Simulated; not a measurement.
# Na3ZrB: a trial structure relaxed

Where does Na3ZrB go from the start given, KNbO3 type (P4mm, No. 99)?

Program: an electronic-structure code. Level of theory: DFT PBE, scalar-relativistic, plane waves, PAW. These are calculated values, not measurements.

**1. The structure to begin with**

The structure is tetragonal, space group P4mm (No. 99). Conventional cell: a = 4.168 Å, b = 4.168 Å, c = 4.238 Å, α = 90.00°, β = 90.00°, γ = 90.00°. Around Na (site symmetry 4mm) lie 2 B at 1.93 to 2.31 Å. Around Na (site symmetry 2mm) lie 2 B at 2.09 Å. Zr (site symmetry 4mm) is surrounded by 12 Na at 2.91 to 3.04 Å. B (site symmetry 4mm) has 6 Na at 1.93 to 2.31 Å in its first shell of neighbours.

Structure file:

```cif
data_structure
_symmetry_space_group_name_H-M 'P 1'
_symmetry_Int_Tables_number 1
_cell_length_a 4.1680
_cell_length_b 4.1680
_cell_length_c 4.2379
_cell_angle_alpha 90.000
_cell_angle_beta 90.000
_cell_angle_gamma 90.000
_cell_volume 73.62
loop_
_atom_site_label
_atom_site_type_symbol
_atom_site_fract_x
_atom_site_fract_y
_atom_site_fract_z
_atom_site_occupancy
Na1 Na 0.50000 0.50000 0.04400 1
Na2 Na 0.50000 0.00000 0.54000 1
Na3 Na 0.00000 0.50000 0.54000 1
Zr1 Zr 0.00000 0.00000 0.01800 1
B1 B 0.50000 0.50000 0.50000 1
```

This is candidate A: KNbO3 type (P4mm, No. 99).

**2. Probe: one point at the start (candidate A)**

File input.yaml:

```yaml
crystal:
  lattice:
    - [4.1680352036, 0.0, 0.0]
    - [0.0, 4.1680352036, 0.0]
    - [0.0, 0.0, 4.2379196777]
  atoms:
    - { symbol: Na, position: [0.5, 0.5, 0.044] }
    - { symbol: Na, position: [0.5, 0.0, 0.54] }
    - { symbol: Na, position: [0.0, 0.5, 0.54] }
    - { symbol: Zr, position: [0.0, 0.0, 0.018] }
    - { symbol: B, position: [0.5, 0.5, 0.5] }
basis:
  ecutwfc: 420
kpoints:
  mp_grid: { grid: [4, 4, 4] }
hamiltonian:
  xc: pbe
scf:
  occupations: { method: gaussian, width: 0.1 }
  lower_state_search: "off"
output:
  forces: true
  stress: true
  eigenvalues: true
```

On the command line:

```console
$ dft run input.yaml --threads 1 --pin off --max-ram 2560MiB --backend cpu --events-out ev --progress --plain --runs-dir out
```

The program printed (excerpt; [...] marks lines left out):

```text
[...]
SCF converged after 6 iterations
Free energy (F): -8788.262972 eV
[...]
E sigma→0 (E₀):  -8788.252192 eV
Entropy (-TS):   -0.021560 eV (-4.312 meV/atom)
Fermi energy:    9.601181 eV
[...]
--- Forces (eV/Å), atoms counted from 1 ---
  atom   1  Na     0.00000000     0.00000000    -3.12486440
  atom   2  Na     0.00000000     0.00000000     0.01520504
  atom   3  Na    -0.00000000     0.00000000     0.01520504
  atom   4  Zr    -0.00000000     0.00000000     0.89378426
  atom   5  B      0.00000000     0.00000000     2.20068705
[...]
--- Stress (GPa, compression-positive) ---
       36.960115       0.000000      -0.000000
        0.000000      36.960115       0.000000
       -0.000000       0.000000      37.049194
  P = ⅓ Tr σ = 36.9898 GPa (369.898 kbar)
--- Band table (eV; the first three rows and the last of 18) ---
  k-point 0: bands = ["-41.7577", "-41.6551", "-41.6245", "-39.7585", "-17.8410", "-17.8277", "-17.8277", "-13.8999", "-13.8206", "-13.8206", "-13.6421", "-13.6421", "-13.5785", "-13.5492", "-13.5260", "-13.5260", "2.3177", "8.4758", "8.5377", "8.5779", "9.7911", "9.8563", "9.8563", [...]
[...]
```

It took 1.9 s on 1 thread of Oxide Virtual Turin-like (Zen 5), shared host; peak memory 0.39 GiB.

Read-out: pressure 37.0 GPa, largest force 3.12 eV/Å, gap on this mesh none (metal). With stress or forces this large, a rough relaxation on a coarse mesh goes ahead of the careful one.

**3. Rough relaxation on the coarse mesh (candidate A)**

input.yaml, as its differences from that of step 2:

```diff
@@ -24 +24,6 @@
   eigenvalues: true
+relax:
+  adjacent_minimum: "off"
+  f_tol: 0.04
+  max_steps: 70
+  cell: { stress_tol: 0.4 }
```

On the command line:

```console
$ dft run input.yaml --threads 1 --pin off --max-ram 2560MiB --backend cpu --events-out ev --progress --plain --runs-dir out
```

The program printed:

```text
Warning: RAYON_NUM_THREADS=1 ignored (pool sized by the plan → 1); use --threads N
Engine: dft, x86_64-unknown-linux-gnu
Pseudopotentials: kind: paw
Pseudopotential: Na, paw, valence charge 9, recommended cutoff 420 eV (normal), Na.paw
Pseudopotential: Zr, paw, valence charge 12, recommended cutoff 420 eV (normal), Zr.paw
Pseudopotential: B, paw, valence charge 3, recommended cutoff 420 eV (normal), B.paw
Functional definition: PBE
  parameter kappa = 0.804
  parameter beta = 0.06672455060314922
  exchange = pbe_x(kappa = kappa, mu = beta*pi^2/3)
  correlation = pbe_c(beta = beta)
Crystal: 5 atoms, lattice volume = 73.623 Å³
Basis set: ecut = 420 eV, 1391 PW (Γ), exchange–correlation on 60×60×60 points (8 copies of the dense FFT grid, shifted against one another)
Bands: 26, of which v1, the nominal top of the filled ones, is band 21 counted from 1 (20 counted from 0)
Symmetry: 8 space group operations
Space group: P4mm (ITA 99), of the structure as read, at distance tolerance 4.2e-5 Å
k-points: 18 of 64 (time reversal used)
Non-local potential: Na, projectors of the file, l = 0: 3, l = 1: 2, l = 2: 1
Non-local potential: Zr, projectors of the file, l = 0: 3, l = 1: 2, l = 2: 2, l = 3: 2
Non-local potential: B, projectors of the file, l = 0: 2, l = 1: 2, l = 2: 1
PAW form: soft (Blöchl's): semilocal exchange-correlation on the pseudo side does not see the compensation charge
PAW one-centre angular grid: Na, 110 points (default); XC on 64 Gauss nodes
PAW one-centre angular grid: Zr, 590 points (default); XC on 64 Gauss nodes
PAW one-centre angular grid: B, 110 points (default); XC on 64 Gauss nodes
Initial density: superposition of atomic densities (neutral atoms: chi_scale 0, normalization atom), corrected by the library's trained network
Initial wavefunctions: pseudopotential atomic-orbital guess
Functional: x = pbe(κ = 0.804, μ = 0.2195149727645171), c = pbe(β = 0.06672455060314922)
SCF iter   1: F=—  HF=-8788.292883 eV  |F-HF|=—  |Δ(HF+E_count)|=         —  Δρ=9.65e-3  dr2=1.13e-1  ethr=1.77e-3  ⟨swp⟩=5.2  Hψ=1812  notcnv=0
preconditioner: auto → Resta (q_TF=auto, 2.485 Å⁻¹)  ε∞=15.6  [insulator: Δε(μ)=0.123 eV  Ē_g=3.579 eV  σ=0.100 eV  W_gap=0.51  n_scr=18 (ndim 8)  ℏωp=13.7 eV  f_vac=0.000  D(μ)=4.57/eV (n_scr^D=40)  ε∞_Penn≈15.6]
SCF iter   2: F=—  HF=-8788.271595 eV  |F-HF|=—  |Δ(HF+E_count)|=   2.13e-2  Δρ=5.19e-3  dr2=3.21e-2  ethr=2.68e-4  ⟨swp⟩=1.4  Hψ=629  notcnv=0  defer=1
SCF iter   3: F=—  HF=-8788.263060 eV  |F-HF|=—  |Δ(HF+E_count)|=   8.54e-3  Δρ=8.22e-4  dr2=7.20e-4  ethr=7.63e-5  ⟨swp⟩=2.0  Hψ=587  notcnv=0  defer=2
SCF iter   4: F=—  HF=-8788.262956 eV  |F-HF|=—  |Δ(HF+E_count)|=   1.04e-4  Δρ=3.28e-4  dr2=4.25e-5  ethr=1.71e-6  ⟨swp⟩=2.1  Hψ=695  notcnv=0  defer=2
SCF iter   5: F=—  HF=-8788.262971 eV  |F-HF|=—  |Δ(HF+E_count)|=   1.55e-5  Δρ=6.96e-5  dr2=2.73e-6  ethr=1.01e-7  ⟨swp⟩=2.0  Hψ=827  notcnv=0  defer=4
SCF iter   6: F=-8788.262972 eV  HF=-8788.262972 eV  |F-HF|=2.32e-8  |Δ(HF+E_count)|=   2.11e-7  Δρ=1.05e-5  dr2=8.83e-8  ethr=2.38e-10  ⟨swp⟩=4.8  Hψ=2121  notcnv=0
SCF 1 converged in 6 iterations: F = -8788.262972 eV  dr2 = 8.83e-8
relax step   1: F+E_penalty+E_count = -8788.26297150 eV  Δ(F+E_penalty+E_count) = +0.000e0 eV  max|allowed force component| = 3.125e0 eV/Å  Δτ_max = 0.0000 Å  P = +36.990 GPa  Ω = 73.623 Å³  (6 SCF iters, dr2 threshold 1.00e-7 eV, accepted)
[... from here on, the SCF cycles and remarks between the steps are left out ...]
relax step   2: F+E_penalty+E_count = -8790.28926762 eV  Δ(F+E_penalty+E_count) = -2.026e0 eV  max|allowed force component| = 2.034e0 eV/Å  Δτ_max = 0.0581 Å  P = +20.524 GPa  Ω = 84.528 Å³  energy of the carried Pulay correction = -2.683e-3 eV  (7 SCF iters, dr2 threshold 5.00e-7 eV, accepted)
relax step   3: F+E_penalty+E_count = -8791.53975638 eV  Δ(F+E_penalty+E_count) = -1.250e0 eV  max|allowed force component| = 7.589e-1 eV/Å  Δτ_max = 0.0814 Å  P = +9.610 GPa  Ω = 96.799 Å³  energy of the carried Pulay correction = -5.296e-3 eV  (7 SCF iters, dr2 threshold 5.00e-7 eV, accepted)
relax step   4: F+E_penalty+E_count = -8792.12991554 eV  Δ(F+E_penalty+E_count) = -5.902e-1 eV  max|allowed force component| = 4.488e-1 eV/Å  Δτ_max = 0.1177 Å  P = +2.681 GPa  Ω = 109.174 Å³  energy of the carried Pulay correction = -7.583e-3 eV  (7 SCF iters, dr2 threshold 5.00e-7 eV, accepted)
relax step   5: F+E_penalty+E_count = -8792.46825828 eV  Δ(F+E_penalty+E_count) = -3.383e-1 eV  max|allowed force component| = 8.481e-1 eV/Å  Δτ_max = 0.1925 Å  P = -0.985 GPa  Ω = 115.348 Å³  energy of the carried Pulay correction = -8.615e-3 eV  (7 SCF iters, dr2 threshold 5.00e-7 eV, accepted)
relax step   6: F+E_penalty+E_count = -8792.80324243 eV  Δ(F+E_penalty+E_count) = -3.350e-1 eV  max|allowed force component| = 6.772e-1 eV/Å  Δτ_max = 0.1948 Å  P = -3.042 GPa  Ω = 116.440 Å³  energy of the carried Pulay correction = -8.791e-3 eV  (7 SCF iters, dr2 threshold 5.00e-7 eV, accepted)
relax step   7: F+E_penalty+E_count = -8793.16830882 eV  Δ(F+E_penalty+E_count) = -3.651e-1 eV  max|allowed force component| = 1.725e-1 eV/Å  Δτ_max = 0.1947 Å  P = -4.001 GPa  Ω = 113.254 Å³  energy of the carried Pulay correction = -8.272e-3 eV  (7 SCF iters, dr2 threshold 5.00e-7 eV, accepted)
relax step   8: F+E_penalty+E_count = -8793.51565121 eV  Δ(F+E_penalty+E_count) = -3.473e-1 eV  max|allowed force component| = 4.281e-1 eV/Å  Δτ_max = 0.1258 Å  P = -3.393 GPa  Ω = 106.229 Å³  energy of the carried Pulay correction = -7.066e-3 eV  (6 SCF iters, dr2 threshold 5.00e-7 eV, accepted)
relax step   9: F+E_penalty+E_count = -8793.90245563 eV  Δ(F+E_penalty+E_count) = -3.868e-1 eV  max|allowed force component| = 3.214e-1 eV/Å  Δτ_max = 0.0473 Å  P = -1.722 GPa  Ω = 98.891 Å³  energy of the carried Pulay correction = -5.705e-3 eV  (7 SCF iters, dr2 threshold 5.00e-7 eV, accepted)
relax step  10: F+E_penalty+E_count = -8794.22873492 eV  Δ(F+E_penalty+E_count) = -3.263e-1 eV  max|allowed force component| = 1.719e-1 eV/Å  Δτ_max = 0.0767 Å  P = +0.692 GPa  Ω = 92.157 Å³  energy of the carried Pulay correction = -4.352e-3 eV  (7 SCF iters, dr2 threshold 5.00e-7 eV, accepted)
relax step  11: F+E_penalty+E_count = -8794.39716676 eV  Δ(F+E_penalty+E_count) = -1.684e-1 eV  max|allowed force component| = 2.639e-1 eV/Å  Δτ_max = 0.0439 Å  P = +0.936 GPa  Ω = 89.760 Å³  energy of the carried Pulay correction = -3.845e-3 eV  (7 SCF iters, dr2 threshold 5.00e-7 eV, accepted)
relax step  12: F+E_penalty+E_count = -8794.42409804 eV  Δ(F+E_penalty+E_count) = -2.693e-2 eV  max|allowed force component| = 2.504e-1 eV/Å  Δτ_max = 0.0453 Å  P = -0.385 GPa  Ω = 88.752 Å³  energy of the carried Pulay correction = -3.627e-3 eV  (7 SCF iters, dr2 threshold 5.00e-7 eV, accepted)
relax step  13: F+E_penalty+E_count = -8794.43258866 eV  Δ(F+E_penalty+E_count) = -8.491e-3 eV  max|allowed force component| = 1.518e-1 eV/Å  Δτ_max = 0.0431 Å  P = +0.117 GPa  Ω = 88.439 Å³  energy of the carried Pulay correction = -3.558e-3 eV  (5 SCF iters, dr2 threshold 5.00e-7 eV, accepted)
relax step  14: F+E_penalty+E_count = -8794.43807310 eV  Δ(F+E_penalty+E_count) = -5.484e-3 eV  max|allowed force component| = 9.025e-3 eV/Å  Δτ_max = 0.0144 Å  P = +0.059 GPa  Ω = 88.860 Å³  energy of the carried Pulay correction = -3.650e-3 eV  (5 SCF iters, dr2 threshold 5.00e-7 eV, accepted)
relax step  15: F+E_penalty+E_count = -8794.96675623 eV  Δ(F+E_penalty+E_count) = -5.287e-1 eV  max|allowed force component| = 1.468e-2 eV/Å  Δτ_max = 0.0000 Å  P = +5.663 GPa  Ω = 88.860 Å³  stress off target by 1.51e1 GPa  SCF on the basis re-selected at this cell (its energy is not comparable with the rows above)  (8 SCF iters)
relax step  16: F+E_penalty+E_count = -8795.23932031 eV  Δ(F+E_penalty+E_count) = -2.726e-1 eV  max|allowed force component| = 1.381e-1 eV/Å  Δτ_max = 0.0187 Å  P = +3.884 GPa  Ω = 92.016 Å³  energy of the carried Pulay correction = -7.083e-4 eV  (6 SCF iters, dr2 threshold 5.00e-7 eV, accepted)
relax step  17: F+E_penalty+E_count = -8795.47092179 eV  Δ(F+E_penalty+E_count) = -2.316e-1 eV  max|allowed force component| = 1.023e-1 eV/Å  Δτ_max = 0.0251 Å  P = +3.184 GPa  Ω = 93.583 Å³  energy of the carried Pulay correction = -1.150e-3 eV  (6 SCF iters, dr2 threshold 5.00e-7 eV, accepted)
relax step  18: F+E_penalty+E_count = -8795.67403727 eV  Δ(F+E_penalty+E_count) = -2.031e-1 eV  max|allowed force component| = 1.184e-2 eV/Å  Δτ_max = 0.0238 Å  P = +2.782 GPa  Ω = 95.146 Å³  energy of the carried Pulay correction = -1.654e-3 eV  (6 SCF iters, dr2 threshold 5.00e-7 eV, accepted)
relax step  19: F+E_penalty+E_count = -8795.83942512 eV  Δ(F+E_penalty+E_count) = -1.654e-1 eV  max|allowed force component| = 2.660e-2 eV/Å  Δτ_max = 0.0164 Å  P = +2.171 GPa  Ω = 97.035 Å³  energy of the carried Pulay correction = -2.356e-3 eV  (6 SCF iters, dr2 threshold 5.00e-7 eV, accepted)
relax step  20: F+E_penalty+E_count = -8795.97102691 eV  Δ(F+E_penalty+E_count) = -1.316e-1 eV  max|allowed force component| = 1.290e-2 eV/Å  Δτ_max = 0.0215 Å  P = +1.679 GPa  Ω = 98.868 Å³  energy of the carried Pulay correction = -3.142e-3 eV  (6 SCF iters, dr2 threshold 5.00e-7 eV, accepted)
relax step  21: F+E_penalty+E_count = -8796.07085316 eV  Δ(F+E_penalty+E_count) = -9.983e-2 eV  max|allowed force component| = 2.226e-2 eV/Å  Δτ_max = 0.0190 Å  P = +1.207 GPa  Ω = 100.651 Å³  energy of the carried Pulay correction = -3.914e-3 eV  (6 SCF iters, dr2 threshold 5.00e-7 eV, accepted)
relax step  22: F+E_penalty+E_count = -8796.14039916 eV  Δ(F+E_penalty+E_count) = -6.955e-2 eV  max|allowed force component| = 3.539e-2 eV/Å  Δτ_max = 0.0212 Å  P = +0.869 GPa  Ω = 102.041 Å³  energy of the carried Pulay correction = -4.503e-3 eV  (6 SCF iters, dr2 threshold 5.00e-7 eV, accepted)
relax step  23: F+E_penalty+E_count = -8796.15730832 eV  Δ(F+E_penalty+E_count) = -1.691e-2 eV  max|allowed force component| = 1.484e-1 eV/Å  Δτ_max = 0.0228 Å  P = -0.864 GPa  Ω = 106.088 Å³  energy of the carried Pulay correction = -6.120e-3 eV  (7 SCF iters, dr2 threshold 5.00e-7 eV, accepted)
relax step  24: F+E_penalty+E_count = -8796.06879851 eV  Δ(F+E_penalty+E_count) = +8.851e-2 eV  max|allowed force component| = 7.262e-1 eV/Å  Δτ_max = 0.0884 Å  P = +0.175 GPa  Ω = 104.177 Å³  energy of the carried Pulay correction = -5.391e-3 eV  (8 SCF iters, dr2 threshold 5.00e-7 eV, rejected (line search))
relax step  25: F+E_penalty+E_count = -8796.17190541 eV  Δ(F+E_penalty+E_count) = -1.460e-2 eV  max|allowed force component| = 3.965e-2 eV/Å  Δτ_max = 0.0141 Å  P = +0.117 GPa  Ω = 104.080 Å³  energy of the carried Pulay correction = -5.343e-3 eV  (10 SCF iters, accepted)
relax step  26: F+E_penalty+E_count = -8796.30101737 eV  Δ(F+E_penalty+E_count) = -1.291e-1 eV  max|allowed force component| = 4.318e-2 eV/Å  Δτ_max = 0.0000 Å  P = +1.548 GPa  Ω = 104.080 Å³  stress off target by 3.70e0 GPa  SCF on the basis re-selected at this cell (its energy is not comparable with the rows above)  (8 SCF iters)
relax step  27: F+E_penalty+E_count = -8796.33065295 eV  Δ(F+E_penalty+E_count) = -2.964e-2 eV  max|allowed force component| = 2.709e-2 eV/Å  Δτ_max = 0.0061 Å  P = +1.278 GPa  Ω = 105.396 Å³  energy of the carried Pulay correction = -2.123e-4 eV  (6 SCF iters, dr2 threshold 5.00e-7 eV, accepted)
relax step  28: F+E_penalty+E_count = -8796.36781420 eV  Δ(F+E_penalty+E_count) = -3.716e-2 eV  max|allowed force component| = 6.695e-3 eV/Å  Δτ_max = 0.0088 Å  P = +0.933 GPa  Ω = 107.303 Å³  energy of the carried Pulay correction = -5.624e-4 eV  (6 SCF iters, dr2 threshold 5.00e-7 eV, accepted)
relax step  29: F+E_penalty+E_count = -8796.40459352 eV  Δ(F+E_penalty+E_count) = -3.678e-2 eV  max|allowed force component| = 1.995e-2 eV/Å  Δτ_max = 0.0119 Å  P = +0.879 GPa  Ω = 108.993 Å³  energy of the carried Pulay correction = -9.039e-4 eV  (7 SCF iters, dr2 threshold 5.00e-7 eV, accepted)
relax step  30: F+E_penalty+E_count = -8796.42685833 eV  Δ(F+E_penalty+E_count) = -2.226e-2 eV  max|allowed force component| = 1.124e-1 eV/Å  Δτ_max = 0.0170 Å  P = +0.459 GPa  Ω = 111.872 Å³  energy of the carried Pulay correction = -1.636e-3 eV  (7 SCF iters, dr2 threshold 5.00e-7 eV, accepted)
relax step  31: F+E_penalty+E_count = -8796.43537756 eV  Δ(F+E_penalty+E_count) = -8.519e-3 eV  max|allowed force component| = 1.618e-2 eV/Å  Δτ_max = 0.0153 Å  P = +0.089 GPa  Ω = 114.124 Å³  energy of the carried Pulay correction = -2.318e-3 eV  (7 SCF iters, dr2 threshold 5.00e-7 eV, accepted)
relax step  32: F+E_penalty+E_count = -8796.43235229 eV  Δ(F+E_penalty+E_count) = +3.025e-3 eV  max|allowed force component| = 1.267e-1 eV/Å  Δτ_max = 0.0153 Å  P = +0.002 GPa  Ω = 115.310 Å³  energy of the carried Pulay correction = -2.724e-3 eV  (9 SCF iters, rejected (line search))
relax step  33: F+E_penalty+E_count = -8796.43542745 eV  Δ(F+E_penalty+E_count) = -4.989e-5 eV  max|allowed force component| = 2.935e-2 eV/Å  Δτ_max = 0.0058 Å  P = -0.014 GPa  Ω = 114.686 Å³  energy of the carried Pulay correction = -2.508e-3 eV  (9 SCF iters, accepted)
relax step  34: F+E_penalty+E_count = -8796.44039146 eV  Δ(F+E_penalty+E_count) = -4.964e-3 eV  max|allowed force component| = 3.000e-2 eV/Å  Δτ_max = 0.0000 Å  P = +0.018 GPa  Ω = 114.686 Å³  stress off target by 1.18e-1 GPa  SCF on the basis re-selected at this cell (its energy is not comparable with the rows above)  (7 SCF iters)
basis re-selected at this cell: Δ(F+E_penalty+E_count) = -4.964e-3 eV, ΔP = +0.033 GPa vs the last step (what re-selecting the basis moved, of the pressure what is left beyond the Pulay correction that the steps carried, after the strain that the cell walked since its last selection, with what the two solves' SCF thresholds leave and, on support functions, any second-order correction that the steps lacked; it is no measure of the basis error at this ecutwfc). The dense FFT grid was sized anew with the basis: this SCF ran on 25×25×60 points, the steps before it on 25×25×54, so part of this shift can come from that change (see relax.cell in the input reference). This SCF's stress stands 1.18e-1 GPa from its target on what of the cell is left free (relax.cell.stress_tol is 4.00e-1 GPa) and its largest allowed force component is 3.00e-2 eV/Å (relax.f_tol is 4.00e-2 eV/Å): within both
SCF converged after 7 iterations
Free energy (F): -8796.440391 eV
Harris-Foulkes:  -8796.440391 eV  (|F-HF|=8.66e-10)
Internal energy: -8796.416839 eV  (E = F + TS)
E sigma→0 (E₀):  -8796.428615 eV
Entropy (-TS):   -0.023553 eV (-4.711 meV/atom)
Fermi energy:    5.450148 eV
--- Per-component energies (eV) ---
  E_band       = -816.845445
  E_kinetic    = 734.255975
  E_local      = -5255.701267  (includes V_loc(G=0)·N_el)
  E_nonlocal   = 439.025540
  E_hartree    = 1920.868919
  E_xc         = -307.136558
  E_vxc        = -374.623845  (∫ρ·V_xc dr)
  E_paw        = -3821.478365  (= ΣΔE_a)
  E_vpaw       = -201.538700  (= ΣTr[D̂ρ^β])
  E_aug_tail   = -0.000063  (compensation charges beyond the density's cutoff)
  E_ewald      = -2506.251019
  E_smearing   = -0.023553  (= −TS)
  E_closure    = 0.000000  (closes the sum)
  Σ components = -8796.440391   (vs F -8796.440391, Δ=0.00e0)
--- Forces (eV/Å), atoms counted from 1 ---
  atom   1  Na     0.00000000     0.00000000    -0.00208667
  atom   2  Na    -0.00000000     0.00000000     0.00124011
  atom   3  Na     0.00000000    -0.00000000     0.00124011
  atom   4  Zr    -0.00000000     0.00000000     0.02959848
  atom   5  B      0.00000000     0.00000000    -0.03000422
  max |Σ_I F_I| component: 1.22e-5 eV/Å
--- Stress (GPa, compression-positive) ---
       -0.031433      -0.000000      -0.000000
       -0.000000      -0.031433       0.000000
       -0.000000       0.000000       0.118280
  P = ⅓ Tr σ = 0.0185 GPa (0.185 kbar)
--- Band table (eV; the first three rows and the last of 18) ---
  k-point 0: bands = ["-47.7954", "-47.6744", "-47.0367", "-43.3861", "-21.6700", "-21.1774", "-21.1774", "-19.9260", "-19.9260", "-19.6367", "-19.5012", "-19.4979", "-19.4979", "-18.9612", "-18.9612", "-18.9342", "-1.4193", "2.2550", "3.1837", "5.3555", "5.5305", "7.0353", "7.0353", "7.5748", "8.0345", "8.0345"]
[... 3 lines left out ...]
--- Relaxed structure (31 steps of the walk, 29 accepted, 3 SCFs on fresh bases) ---
  F+E_penalty+E_count = -8796.44039146 eV   max|allowed force component| = 3.000e-2 eV/Å   (the final SCF, on the basis selected at the relaxed cell)
  cell:  # Å, volume = 114.6858 Å³
    - [3.6470281396979773, -2.896868322220485e-33, -1.816527966516358e-32]
    - [-2.896868322220485e-33, 3.647028139697978, 0.0]
    - [-1.8469852672412395e-32, 0.0, 8.622461981297088]
  atoms:
    - { symbol: Na, position: [0.49999999999999994, 0.5, -0.03971861172317633] }
    - { symbol: Na, position: [0.49999999999999994, 2.299544508372897e-66, 0.571646912855316] }
    - { symbol: Na, position: [-1.1636979913529556e-33, 0.5, 0.571646912855316] }
    - { symbol: Zr, position: [-4.7636675437069155e-34, 1.3177747429038154e-82, 0.25616304574723553] }
    - { symbol: B, position: [0.49999999999999994, 0.5, 0.2822617402653092] }
```

Run time: 80 s. Hardware: 1 thread of Oxide Virtual Turin-like (Zen 5), shared host; peak memory 0.42 GiB.

The steps of the relaxation:

| step | energy from step 1 (eV/cell) | largest force component (eV/Å) | pressure (GPa) | volume (Å³) |
| --- | --- | --- | --- | --- |
| 1 | 0.0000 | 3.1249 | 36.99 | 73.62 |
| 2 | -2.0263 | 2.0343 | 20.52 | 84.53 |
| 3 | -3.2768 | 0.7589 | 9.61 | 96.80 |
| 4 | -3.8669 | 0.4488 | 2.68 | 109.17 |
| 5 | -4.2053 | 0.8481 | -0.98 | 115.35 |
| 6 | -4.5403 | 0.6772 | -3.04 | 116.44 |
| 7 | -4.9053 | 0.1725 | -4.00 | 113.25 |
| 8 | -5.2527 | 0.4281 | -3.39 | 106.23 |
| 9 | -5.6395 | 0.3214 | -1.72 | 98.89 |
| 10 | -5.9658 | 0.1719 | 0.69 | 92.16 |
| 11 | -6.1342 | 0.2639 | 0.94 | 89.76 |
| 12 | -6.1611 | 0.2504 | -0.38 | 88.75 |
| 13 | -6.1696 | 0.1518 | 0.12 | 88.44 |
| 14 | -6.1751 | 0.0090 | 0.06 | 88.86 |
| 15 | -6.7038 | 0.0147 | 5.66 | 88.86 |
| 16 | -6.9763 | 0.1381 | 3.88 | 92.02 |
| 17 | -7.2079 | 0.1023 | 3.18 | 93.58 |
| 18 | -7.4111 | 0.0118 | 2.78 | 95.15 |
| 19 | -7.5765 | 0.0266 | 2.17 | 97.03 |
| 20 | -7.7081 | 0.0129 | 1.68 | 98.87 |
| 21 | -7.8079 | 0.0223 | 1.21 | 100.65 |
| 22 | -7.8774 | 0.0354 | 0.87 | 102.04 |
| 23 | -7.8943 | 0.1484 | -0.86 | 106.09 |
| 24 | -7.8058 | 0.7261 | 0.17 | 104.18 |
| 25 | -7.9089 | 0.0397 | 0.12 | 104.08 |
| 26 | -8.0380 | 0.0432 | 1.55 | 104.08 |
| 27 | -8.0677 | 0.0271 | 1.28 | 105.40 |
| 28 | -8.1048 | 0.0067 | 0.93 | 107.30 |
| 29 | -8.1416 | 0.0199 | 0.88 | 108.99 |
| 30 | -8.1639 | 0.1124 | 0.46 | 111.87 |
| 31 | -8.1724 | 0.0162 | 0.09 | 114.12 |
| 32 | -8.1694 | 0.1267 | 0.00 | 115.31 |
| 33 | -8.1725 | 0.0294 | -0.01 | 114.69 |
| 34 | -8.1774 | 0.0300 | 0.02 | 114.69 |

Step 1 is the start. Steps 15, 26, 34 each repeat the geometry before them on a plane-wave basis chosen anew, so the energy can jump there without any move. Steps 24, 32 were tried and not accepted.

|  | before | after | change |
| --- | --- | --- | --- |
| a (Å) | 4.168 | 3.647 | -12.5 % |
| b (Å) | 4.168 | 3.647 | -12.5 % |
| c (Å) | 4.238 | 8.622 | +103.5 % |
| volume (Å³/atom) | 14.72 | 22.94 | +55.8 % |
| shortest distance (Å) | 1.932 | 2.579 | +33.4 % |
| space group (0.01 Å) | P4mm | P4mm | same |

The run keeps the 8 symmetry operations of the start, so it could not have lowered the symmetry.

(Part 1 of 4 ends here.)
